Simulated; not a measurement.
# BeS: a closer look at a trial structure, part 4 of 4

This session takes a relaxed cell of BeS and sets out to compute bands, density of states and charges, tighten the relaxation, compute its phonons and get the carriers' masses.

DFT PBE, scalar-relativistic, plane waves, PAW. The steps go on from the part before.

### Step 9. Eigenvalues a small step from each edge

Contents of input.yaml:

```yaml
crystal:
  lattice:
    - [6.2094191658, 0.0, 0.0]
    - [0.0, 3.4952936425, 0.0]
    - [0.0, 0.0, 5.9567076928]
  atoms:
    - { symbol: Be, position: [0.8529453759, 0.75, 0.4098079008] }
    - { symbol: Be, position: [0.6470546241, 0.25, 0.9098079008] }
    - { symbol: Be, position: [0.3529453759, 0.75, 0.0901920992] }
    - { symbol: Be, position: [0.1470546241, 0.25, 0.5901920992] }
    - { symbol: S, position: [0.800192021, 0.25, 0.5979687868] }
    - { symbol: S, position: [0.699807979, 0.75, 0.0979687868] }
    - { symbol: S, position: [0.300192021, 0.25, 0.9020312132] }
    - { symbol: S, position: [0.199807979, 0.75, 0.4020312132] }
basis:
  ecutwfc: 420
kpoints:
  mp_grid: { grid: [4, 6, 4] }
hamiltonian:
  xc: pbe
scf:
  occupations: { method: gaussian, width: 0.02 }
output:
  forces: false
  stress: false
  eigenvalues: true
  eigenstates:
    kpoints:
      - [0.0, 0.0, 0.0]
      - [0.019765195, 0.0, 0.0]
      - [-0.019765195, 0.0, 0.0]
      - [0.0, 0.011125865, 0.0]
      - [0.0, -0.011125865, 0.0]
      - [0.0, 0.0, 0.018960789]
      - [0.0, 0.0, -0.018960789]
      - [0.013976103, 0.007867175, 0.0]
      - [-0.013976103, -0.007867175, 0.0]
      - [0.013976103, 0.0, 0.013407303]
      - [-0.013976103, 0.0, -0.013407303]
      - [0.0, 0.007867175, 0.013407303]
      - [0.0, -0.007867175, -0.013407303]
      - [0.011411441, 0.006423521, 0.010947017]
      - [-0.011411441, -0.006423521, -0.010947017]
      - [0.0, 0.416667, 0.0]
      - [0.019765195, 0.416667, 0.0]
      - [-0.019765195, 0.416667, 0.0]
      - [0.0, 0.427792865, 0.0]
      - [0.0, 0.405541135, 0.0]
      - [0.0, 0.416667, 0.018960789]
      - [0.0, 0.416667, -0.018960789]
      - [0.013976103, 0.424534175, 0.0]
      - [-0.013976103, 0.408799825, 0.0]
      - [0.013976103, 0.416667, 0.013407303]
      - [-0.013976103, 0.416667, -0.013407303]
      - [0.0, 0.424534175, 0.013407303]
      - [0.0, 0.408799825, -0.013407303]
      - [0.011411441, 0.423090521, 0.010947017]
      - [-0.011411441, 0.410243479, -0.010947017]
    e_range: [-5.466621, 5.466621]
checkpoint:
  read: start.run
  write: ck
  compress: false
  write_wavefunctions: false
  write_every: 100000
```

Run with:

```sh
> dft run input.yaml --threads 1 --pin off --max-ram 2560MiB --backend cpu --events-out ev --progress --plain --runs-dir out
```

What it wrote:

```text
[... 31 lines left out ...]
SCF 1 converged in 3 iterations: F = -3987.073671 eV  dr2 = 2.05e-9
NSCF: frozen V_eff on 30 k-points
SCF converged after 3 iterations
Free energy (F): -3987.073671 eV
Harris-Foulkes:  -3987.073671 eV  (|F-HF|=1.12e-9)
Internal energy: -3987.073671 eV  (E = F + TS)
E sigma→0 (E₀):  -3987.073671 eV
Fermi energy:    5.928064 eV
--- Per-component energies (eV) ---
  E_band       = -34.046121
  E_kinetic    = 510.578009
  E_local      = -609.533917  (includes V_loc(G=0)·N_el)
  E_nonlocal   = 130.741199
  E_hartree    = 196.589037
  E_xc         = -467.932064
  E_vxc        = -433.499396  (∫ρ·V_xc dr)
  E_paw        = -2639.586233  (= ΣΔE_a)
  E_vpaw       = -25.510544  (= ΣTr[D̂ρ^β])
  E_aug_tail   = 0.000005  (compensation charges beyond the density's cutoff)
  E_ewald      = -1107.929707
  E_smearing   = -0.000000  (= −TS)
  E_closure    = 0.000000  (closes the sum)
  Σ components = -3987.073671   (vs F -3987.073671, Δ=0.00e0)
--- Band table (eV; the first three rows and the last of 36) ---
  k-point 0: bands = ["-9.4364", "-8.2946", "-8.0011", "-7.4446", "-1.3251", "-0.7944", "0.0414", "0.2388", "1.1848", "1.5573", "2.4146", "2.7754", "3.5447", "3.5881", "3.8285", "3.8832", "8.0926", "8.4316", "9.4052", "9.5481", "9.7479", "10.0039", "10.1232", "10.1325"]
  k-point 1: bands = ["-9.3082", "-8.5242", "-7.9109", "-7.4977", "-1.4515", "-0.4797", "-0.0176", "0.6182", "1.3268", "2.1351", "2.1803", "2.8848", "2.9140", "2.9142", "3.6586", "3.6965", "8.0803", "8.3422", "9.6783", "9.9116", "9.9413", "10.1224", "10.1312", "10.4717"]
  k-point 2: bands = ["-8.9600", "-8.9600", "-7.6928", "-7.6928", "-1.1514", "-1.1514", "1.3798", "1.3798", "1.6338", "1.6338", "1.7109", "1.7109", "3.0998", "3.0998", "3.2798", "3.2798", "8.1414", "8.1414", "9.7781", "9.7781", "10.2325", "10.2325", "10.9094", "10.9094"]
  k-point 35: bands = ["-7.8183", "-7.8183", "-7.8183", "-7.8183", "-1.2050", "-1.2050", "-1.2050", "-1.2050", "1.6599", "1.6599", "1.6599", "1.6599", "2.4617", "2.4617", "2.4617", "2.4617", "8.7264", "8.7264", "8.7264", "8.7264", "9.8181", "9.8181", "9.8181", "9.8181"]
```

It took 9.9 s on 1 thread of Arm Neoverse V1, shared host; peak memory 0.36 GiB.

The search puts the valence top at k = (0.000, 0.000, 0.000) and the conduction bottom at (0.000, 0.417, 0.000), 3.97 eV apart.

Effective masses from the curvature, by central differences over 0.02 1/Å, in electron masses along Cartesian directions (n/a: flat, of the wrong sign, or not an extremum):

| carrier | band | x | y | z | [110] | [101] | [011] | [111] |
| --- | --- | --- | --- | --- | --- | --- | --- | --- |
| hole | 16 | 2.38 | 0.29 | 1.33 | 0.53 | 1.71 | 0.48 | 0.66 |
| electron | 17 | 0.48 | 0.52 | 0.81 | 0.50 | 0.61 | 0.64 | 0.58 |

### Step 10. Outcome

What follows sums up all 4 parts.

| quantity | value |
| --- | --- |
| gap | 3.97 eV, indirect on the path |
| Bader charges | Be +1.63, S -1.63 e |
| highest frequency on the q mesh (Γ without the LO field) | 636 cm⁻¹ |
| zero-point energy | 69.9 meV/atom |
| S and C_V at 300 K | 2.06 and 2.25 k_B/atom |
| gap over the zone | 3.97 eV, indirect |
| valence top, conduction bottom (fractional k) | (0.000, 0.000, 0.000), (0.000, 0.417, 0.000) |
| hole masses | 0.29 to 2.38 m0 along the directions sampled |
| electron masses | 0.48 to 0.81 m0 along the directions sampled |

**Reading.** It has a gap of 3.97 eV, with the valence top at Γ and the conduction bottom between Y and Γ on the path. Of the projected weight, the top eV of the valence band is S 3p (99 %). Bader charges reach 1.6 e, yet ELF peaks on the S–Be line (0.93): the bond is polar, with a covalent part. No mode on the 1×2×1 mesh is imaginary. The q mesh is coarse, so values between its points are rough. At 300 K the heat capacity has reached 75 % of the Dulong–Petit value. Electron masses come out at 0.48 to 0.81 and hole masses at 0.29 to 2.38 m0. These cover the sampled directions only. The path finds a smaller gap than the mesh does.
